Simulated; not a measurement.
# Al4Ni3Pd: properties of a relaxed candidate, part 3 of 4

The task, for Al4Ni3Pd: compute bands, density of states and charges, tighten the relaxation, compute its phonons and see how the gap depends on the level of theory.

DFT PBE, scalar-relativistic, plane waves, PAW.

## Step 7: Phonon dispersion

File input.yaml:

```yaml
crystal:
  lattice:
    - [4.1451735047, 0.0, 0.0]
    - [0.0, 4.1451735047, 0.0]
    - [0.0, 0.0, 5.9485313855]
  atoms:
    - { symbol: Al, position: [0.5, 0.0, 0.7392214128] }
    - { symbol: Al, position: [0.5, 0.0, 0.2607785872] }
    - { symbol: Al, position: [0.0, 0.5, 0.7392214128] }
    - { symbol: Al, position: [0.0, 0.5, 0.2607785872] }
    - { symbol: Ni, position: [0.0, 0.0, 0.5] }
    - { symbol: Ni, position: [0.0, 0.0, 0.0] }
    - { symbol: Ni, position: [0.5, 0.5, 0.5] }
    - { symbol: Pd, position: [0.5, 0.5, 0.0] }
basis:
  ecutwfc: 420
kpoints:
  mp_grid: { grid: [10, 10, 6] }
hamiltonian:
  xc: pbe
scf:
  occupations: { method: fermi_dirac, width: 0.15 }
output:
  eigenvalues: true
phonons:
  method: dfpt
  eigenvectors: true
  qmesh: [2, 2, 1]
  temperatures: { t_max: 1000, t_step: 100 }
  qpath:
    path:
      - [[0.0, 0.0, 0.0], [0.0, 0.5, 0.0], [0.5, 0.5, 0.0], [0.0, 0.0, 0.0], [0.0, 0.0, 0.5], [0.0, 0.5, 0.5], [0.5, 0.5, 0.5], [0.0, 0.0, 0.5]]
      - [[0.0, 0.5, 0.0], [0.0, 0.5, 0.5]]
      - [[0.5, 0.5, 0.0], [0.5, 0.5, 0.5]]
    npoints: 8
```

Started as:

```
> dft run input.yaml --threads 4 --pin off --max-ram 8192MiB --backend cpu --events-out ev --progress --plain --runs-dir out
```

What it wrote:

```text
Warning: RAYON_NUM_THREADS=4 ignored (pool sized by the plan → 4); use --threads N
band count auto-derived: 52 (N_el = 84.0; filled up to band 42; 51 by the electrons, moments and atoms)
Engine: dft, x86_64-unknown-linux-gnu
Pseudopotentials: kind: paw
Pseudopotential: Al, paw, valence charge 3, recommended cutoff 420 eV (normal), Al.paw
Pseudopotential: Ni, paw, valence charge 18, recommended cutoff 420 eV (normal), Ni.paw
Pseudopotential: Pd, paw, valence charge 18, recommended cutoff 420 eV (normal), Pd.paw
Functional definition: PBE
  parameter kappa = 0.804
  parameter beta = 0.06672455060314922
  exchange = pbe_x(kappa = kappa, mu = beta*pi^2/3)
  correlation = pbe_c(beta = beta)
Crystal: 8 atoms, lattice volume = 102.210 Å³
Basis set: ecut = 420 eV, 1955 PW (Γ), exchange–correlation on 60×60×80 points (8 copies of the dense FFT grid, shifted against one another)
Bands: 52, of which v1, the nominal top of the filled ones, is band 42 counted from 1 (41 counted from 0)
Symmetry: 16 space group operations
k-points: 84 of 600
Non-local potential: Al, projectors of the file, l = 0: 2, l = 1: 2, l = 2: 1
Non-local potential: Ni, projectors of the file, l = 0: 3, l = 1: 2, l = 2: 3, l = 3: 1
Non-local potential: Pd, projectors of the file, l = 0: 2, l = 1: 2, l = 2: 2, l = 3: 1
PAW form: soft (Blöchl's): semilocal exchange-correlation on the pseudo side does not see the compensation charge
PAW one-centre angular grid: Al, 110 points (default); XC on 64 Gauss nodes
PAW one-centre angular grid: Ni, 590 points (default); XC on 64 Gauss nodes
PAW one-centre angular grid: Pd, 590 points (default); XC on 64 Gauss nodes
Initial density: superposition of atomic densities (neutral atoms: chi_scale 0, normalization atom), corrected by the library's trained network
Initial wavefunctions: pseudopotential atomic-orbital guess
Functional: x = pbe(κ = 0.804, μ = 0.2195149727645171), c = pbe(β = 0.06672455060314922)
SCF iter   1: F=—  HF=-26647.620941 eV  |F-HF|=—  |Δ(HF+E_count)|=         —  Δρ=4.11e-3  dr2=1.59e-2  ethr=1.77e-3  ⟨swp⟩=7.6  Hψ=17820  notcnv=0  defer=11
preconditioner: auto → Kerker (q_TF=auto, 2.641 Å⁻¹)  [metal: Δε(μ)=0.012 eV  Ē_g=7.142 eV  σ=0.150 eV  W_gap=0.02  n_scr=36 (ndim 8)  ℏωp=26.5 eV  f_vac=0.000  D(μ)=3.35/eV (n_scr^D=28)]
SCF iter   2: F=—  HF=-26647.619533 eV  |F-HF|=—  |Δ(HF+E_count)|=   1.41e-3  Δρ=1.59e-3  dr2=3.25e-3  ethr=1.89e-5  ⟨swp⟩=2.0  Hψ=5759  notcnv=0  defer=8
SCF iter   3: F=—  HF=-26647.619353 eV  |F-HF|=—  |Δ(HF+E_count)|=   1.79e-4  Δρ=6.51e-4  dr2=6.62e-4  ethr=3.87e-6  ⟨swp⟩=1.1  Hψ=4421  notcnv=0  defer=8
SCF iter   4: F=—  HF=-26647.619285 eV  |F-HF|=—  |Δ(HF+E_count)|=   6.78e-5  Δρ=1.55e-4  dr2=9.95e-5  ethr=7.88e-7  ⟨swp⟩=1.0  Hψ=4344  notcnv=0  defer=8
SCF iter   5: F=—  HF=-26647.619270 eV  |F-HF|=—  |Δ(HF+E_count)|=   1.49e-5  Δρ=1.12e-4  dr2=2.11e-5  ethr=1.18e-7  ⟨swp⟩=1.8  Hψ=5483  notcnv=0  defer=8
SCF iter   6: F=—  HF=-26647.619285 eV  |F-HF|=—  |Δ(HF+E_count)|=   1.48e-5  Δρ=3.51e-5  dr2=9.84e-7  ethr=2.51e-8  ⟨swp⟩=1.4  Hψ=4397  notcnv=0  defer=8
SCF iter   7: F=—  HF=-26647.619281 eV  |F-HF|=—  |Δ(HF+E_count)|=   4.04e-6  Δρ=1.01e-5  dr2=1.63e-7  ethr=1.17e-9  ⟨swp⟩=2.0  Hψ=6720  notcnv=0  defer=8
SCF iter   8: F=—  HF=-26647.619281 eV  |F-HF|=—  |Δ(HF+E_count)|=   2.04e-8  Δρ=3.67e-6  dr2=1.30e-8  ethr=1.95e-10  ⟨swp⟩=2.2  Hψ=6090  notcnv=0  defer=8
SCF iter   9: F=—  HF=-26647.619281 eV  |F-HF|=—  |Δ(HF+E_count)|=  8.59e-10  Δρ=6.57e-7  dr2=6.23e-10  ethr=1.55e-11  ⟨swp⟩=2.1  Hψ=6237  notcnv=0  defer=8
SCF iter  10: F=—  HF=-26647.619281 eV  |F-HF|=—  |Δ(HF+E_count)|=  1.02e-10  Δρ=4.89e-7  dr2=1.87e-10  ethr=1.00e-12  ⟨swp⟩=2.5  Hψ=7086  notcnv=0  defer=8
SCF iter  11: F=-26647.619281 eV  HF=-26647.619281 eV  |F-HF|=7.28e-12  |Δ(HF+E_count)|=  1.46e-11  Δρ=7.80e-8  dr2=4.28e-12  ethr=1.00e-12  ⟨swp⟩=5.7  Hψ=20726  notcnv=0
SCF 1 converged in 11 iterations: F = -26647.619281 eV  dr2 = 4.28e-12
phonons: the bands overlap, so this run is a metal and interpolates without the dipole-dipole term. If the crystal is really an insulator or semiconductor, its LO-TO splitting is missing
NSCF: frozen V_eff on 84 k-points
WARN: eigensolver did not converge (k=68): 1 band(s) unlocked after 20 sweeps at ethr=3.38e-12 eV (storage-precision floor; scheduled 1.00e-12 eV) (lowest unlocked band 51, counted from 0; max residual 7.71e-6 eV among the unlocked bands, 7.71e-6 eV over every band; other slots of this pass that fall short are told together in one closing line; warning suppressed until the next SCF loop or pass starts)
WARN: eigensolver did not converge in 2 slots of this pass, the one above among them; of largest residual over every band (k=73): 1 band(s) unlocked (lowest unlocked band 51, counted from 0; max residual 2.13e-5 eV among the unlocked bands, 2.13e-5 eV over every band); of lowest unlocked band (k=68): band 51
NSCF: frozen V_eff on 144 k-points
DFPT response loops at q = (0, 0, 0) (fractional): preconditioner auto → Kerker (q_TF=auto, 2.641 Å⁻¹) (partly filled bands, converged f_vac=0.000); β = 1.00, the filter's whole step (`scf.mixing.beta` (0.50) is not read by the response loops under this deck's `scf.mixing.preconditioner`; to damp them name `kerker` or `kerker_dos`, under which they read `scf.mixing.beta`, and type it under 1.00, their step now; both keys bind the ground state too); Broyden in place of MSR1
NSCF: frozen V_eff on 288 k-points
DFPT response loops at q = (0, -0.5, 0) (fractional): mixed as the last ones told, above
NSCF: frozen V_eff on 288 k-points
DFPT response loops at q = (-0.5, -0.5, 0) (fractional): mixed as the last ones told, above
SCF converged after 11 iterations
Free energy (F): -26647.619281 eV
Harris-Foulkes:  -26647.619281 eV  (|F-HF|=7.28e-12)
Internal energy: -26647.369623 eV  (E = F + TS)
E sigma→0 (E₀):  -26647.494452 eV
Entropy (-TS):   -0.249658 eV (-31.207 meV/atom)
Fermi energy:    14.167338 eV
--- Per-component energies (eV) ---
  E_band       = -1229.180478
  E_kinetic    = 1470.364024
  E_local      = -15929.344574  (includes V_loc(G=0)·N_el)
  E_nonlocal   = 2170.396011
  E_hartree    = 6831.954697
  E_xc         = -587.839851
  E_vxc        = -663.353754  (∫ρ·V_xc dr)
  E_paw        = -10520.027323  (= ΣΔE_a)
  E_vpaw       = -1941.153553  (= ΣTr[D̂ρ^β])
  E_aug_tail   = 0.001926  (compensation charges beyond the density's cutoff)
  E_ewald      = -10082.874533
  E_smearing   = -0.249658  (= −TS)
  E_closure    = -0.000000  (closes the sum)
  Σ components = -26647.619281   (vs F -26647.619281, Δ=0.00e0)
--- Band table (eV; the first three rows and the last of 84) ---
  k-point 0: bands = ["-89.1314", "-89.1292", "-88.9698", "-71.2403", "-49.5586", "-49.5586", "-49.5420", "-49.5420", "-49.5329", "-49.5242", "-49.3969", "-49.3765", "-49.3765", "-37.0024", "-36.9764", "-36.9764", "3.2731", "7.2544", "7.3196", "8.1100", "9.1587", "9.1587", "9.6760", "9.7940", "9.8926", "11.1049", "11.2713", "11.3852", "11.3852", "11.3861", "11.3861", "12.0939", "12.0939", "12.4808", "12.5682", "12.5682", "12.6473", "13.0275", "13.0899", "13.1300", "13.4052", "15.7742", "16.1908", "16.2438", "16.2438", "16.5760", "16.9238", "18.6133", "18.6133", "18.9232", "18.9625", "19.4168"]
  k-point 1: bands = ["-89.1314", "-89.1292", "-88.9698", "-71.2403", "-49.5587", "-49.5587", "-49.5420", "-49.5420", "-49.5329", "-49.5241", "-49.3970", "-49.3765", "-49.3765", "-37.0025", "-36.9765", "-36.9765", "3.3946", "6.1764", "8.1508", "8.3627", "9.1788", "9.1788", "9.6071", "9.9003", "9.9346", "10.9881", "10.9881", "11.1603", "11.2596", "11.7066", "11.7066", "12.2758", "12.2758", "12.4813", "12.5736", "12.5736", "12.6444", "12.8363", "13.0909", "13.1288", "13.4792", "15.7070", "15.7109", "15.7109", "16.2197", "16.4923", "17.0229", "17.9553", "19.1729", "19.2161", "19.2161", "19.6679"]
  k-point 2: bands = ["-89.1314", "-89.1292", "-88.9698", "-71.2403", "-49.5587", "-49.5587", "-49.5420", "-49.5420", "-49.5329", "-49.5239", "-49.3973", "-49.3765", "-49.3765", "-37.0025", "-36.9765", "-36.9765", "3.7532", "5.1895", "8.2446", "9.0827", "9.2231", "9.2231", "9.4585", "9.9159", "10.3290", "10.6913", "10.6913", "11.2359", "11.3576", "11.8739", "11.8739", "12.3230", "12.3230", "12.3555", "12.4828", "12.6385", "13.0101", "13.0101", "13.0933", "13.1260", "13.8441", "14.7902", "14.7902", "15.6110", "16.2451", "16.2921", "16.3975", "17.1359", "19.8753", "19.9473", "19.9473", "20.7965"]
  k-point 83: bands = ["-89.1305", "-89.1301", "-88.9698", "-71.2403", "-49.5603", "-49.5603", "-49.5406", "-49.5406", "-49.5326", "-49.5240", "-49.3974", "-49.3766", "-49.3766", "-37.0022", "-36.9777", "-36.9777", "7.3973", "7.3973", "7.9927", "8.1998", "8.1998", "8.5052", "8.5118", "8.7221", "10.2804", "10.3464", "10.5392", "10.5392", "11.2176", "11.6638", "11.6658", "11.7886", "11.7886", "11.9849", "11.9961", "12.2727", "12.2964", "12.2964", "12.3894", "12.3894", "13.3956", "13.4039", "13.4207", "13.5522", "18.4017", "18.5670", "18.5670", "18.7631", "18.8285", "18.8421", "18.8421", "19.3512"]
--- Phonons (Γ-DFPT): 11 representative perturbations + reference (Σ response iterations 41) ---
  ASR residual: 4.102e-4 → 0.000e0 eV/Å²; symmetrization residual: 4.438e-6 eV/Å²
  ASR residual per site (eV/Å²): 8.50e-5 8.50e-5 8.50e-5 8.50e-5 2.74e-4 3.25e-4 4.10e-4 1.59e-4
  Γ frequencies (cm⁻¹): 0.00 0.00 0.00 114.08 114.08 128.88 139.60 139.60 153.92 153.92 163.70 182.23 242.60 242.93 242.93 266.00 266.00 271.13 311.44 317.30 317.30 328.12 328.12 345.44
--- Phonons (arbitrary-q DFPT): 3 irreducible q on the 2×2×1 mesh ---
  q = [0.0000, 0.0000, 0.0000] (star 1, of the zone-centre solve; hermiticity 1.04e-6, symmetrization 1.84e-12): -0.00 0.00 0.00 114.08 114.08 128.88 139.60 139.60 153.92 153.92 163.70 182.23 242.60 242.93 242.93 266.00 266.00 271.13 311.44 317.30 317.30 328.12 328.12 345.44
  q = [0.0000, -0.5000, 0.0000] (star 2, 18 solved perturbations on 144 of 600 k-point pairs; hermiticity 8.04e-7, symmetrization 2.57e-13): 67.65 76.65 109.68 112.47 117.94 123.26 127.75 132.92 139.18 146.46 156.03 157.12 253.54 253.58 261.97 272.85 278.84 282.43 301.86 307.89 313.69 321.50 327.35 330.10
  q = [-0.5000, -0.5000, 0.0000] (star 1, 11 solved perturbations in 1344 linear systems a pass and spin channel, the states on 144 of 600 k-point pairs; hermiticity 1.52e-6, symmetrization 4.23e-12): 100.77 101.52 107.75 107.75 138.06 138.06 139.01 149.01 170.62 170.62 187.74 187.74 220.84 227.84 252.27 252.27 259.09 270.37 306.13 322.04 323.57 323.57 342.97 366.58
  sum rule: each row above includes the acoustic sum rule's correction from the zone centre's row sums; it moved no ω² by more than (1.38 cm⁻¹)²
  mesh force constants: q→R imaginary residual 9.19e-18; ASR residual 4.102e-4 → 0.000e0 eV/Å²; symmetrization residual 5.329e-15 eV/Å²
  interpolated dispersion: 75 rows × 24 modes
  density of states and harmonic sums: on the 16×16×11 q-mesh, interpolated from the force constants of a 2×2×1 supercell (no non-analytic term)
  largest difference from the sums on the solved wave vectors: F 1.44e-1 eV, S 2.09e-4 and C_V 6.45e-5 eV/K
  zero-point energy: 0.311140 eV/cell   skipped modes (ω ≤ 0): 3   left out of the sums: 4.44e-5 of the cell's modes: C_V's classical limit lies that fraction below 3 k_B per atom; for a crystal, a wire or a layer, F and S can be off by more, and a phonons.interpolated_qmesh denser along its periods is the remedy for the sampling
```

Run time: 14 min. Hardware: 4 threads of Intel Xeon Platinum 8259CL at 2.50GHz (Skylake/Cascade Lake), shared host; peak memory 2.3 GiB.

From phbands.tsv, interpolated from the 2×2×1 mesh, the frequencies at the labelled points (cm⁻¹; i: imaginary):

```
point                                                                                      frequencies
    X    68 77 110 112 118 123 128 133 139 146 156 157 254 254 262 273 279 282 302 308 314 322 327 330
    M  101 102 108 108 138 138 139 149 171 171 188 188 221 228 252 252 259 270 306 322 324 324 343 367
    Z      90 90 90 90 118 130 130 132 133 144 144 166 243 256 256 258 258 263 311 320 320 326 326 352
    R     90 95 97 102 116 120 126 131 133 151 153 154 255 263 270 271 276 282 301 304 312 322 323 334
    A  113 117 117 120 125 145 154 154 154 154 168 168 221 228 259 270 273 273 302 315 315 326 333 374
```

Phonon density of states in bins of 20 cm⁻¹:

(bin centre (cm⁻¹), share of modes (%)): (10, 0.0), (30, 0.2), (50, 0.7), (70, 1.9), (90, 4.3), (110, 11.1), (130, 13.6), (150, 13.9), (170, 4.1), (190, 0.1), (210, 0.0), (230, 1.9), (250, 11.3), (270, 8.1), (290, 6.2), (310, 9.1), (330, 10.1), (350, 2.7), (370, 0.5)

Harmonic thermodynamics from phthermo.tsv, per atom:

```tsv
T (K)	F_vib (meV)	S (k_B)	C_V (k_B)
0	38.9	0.00	0.00
100	36.1	0.96	1.56
200	21.4	2.38	2.45
300	-3.8	3.44	2.73
400	-37.0	4.24	2.84
500	-76.4	4.88	2.90
600	-120.8	5.41	2.93
700	-169.4	5.86	2.95
800	-221.7	6.26	2.96
900	-277.1	6.61	2.97
1000	-335.4	6.92	2.97
```

(Part 3 of 4 ends here.)
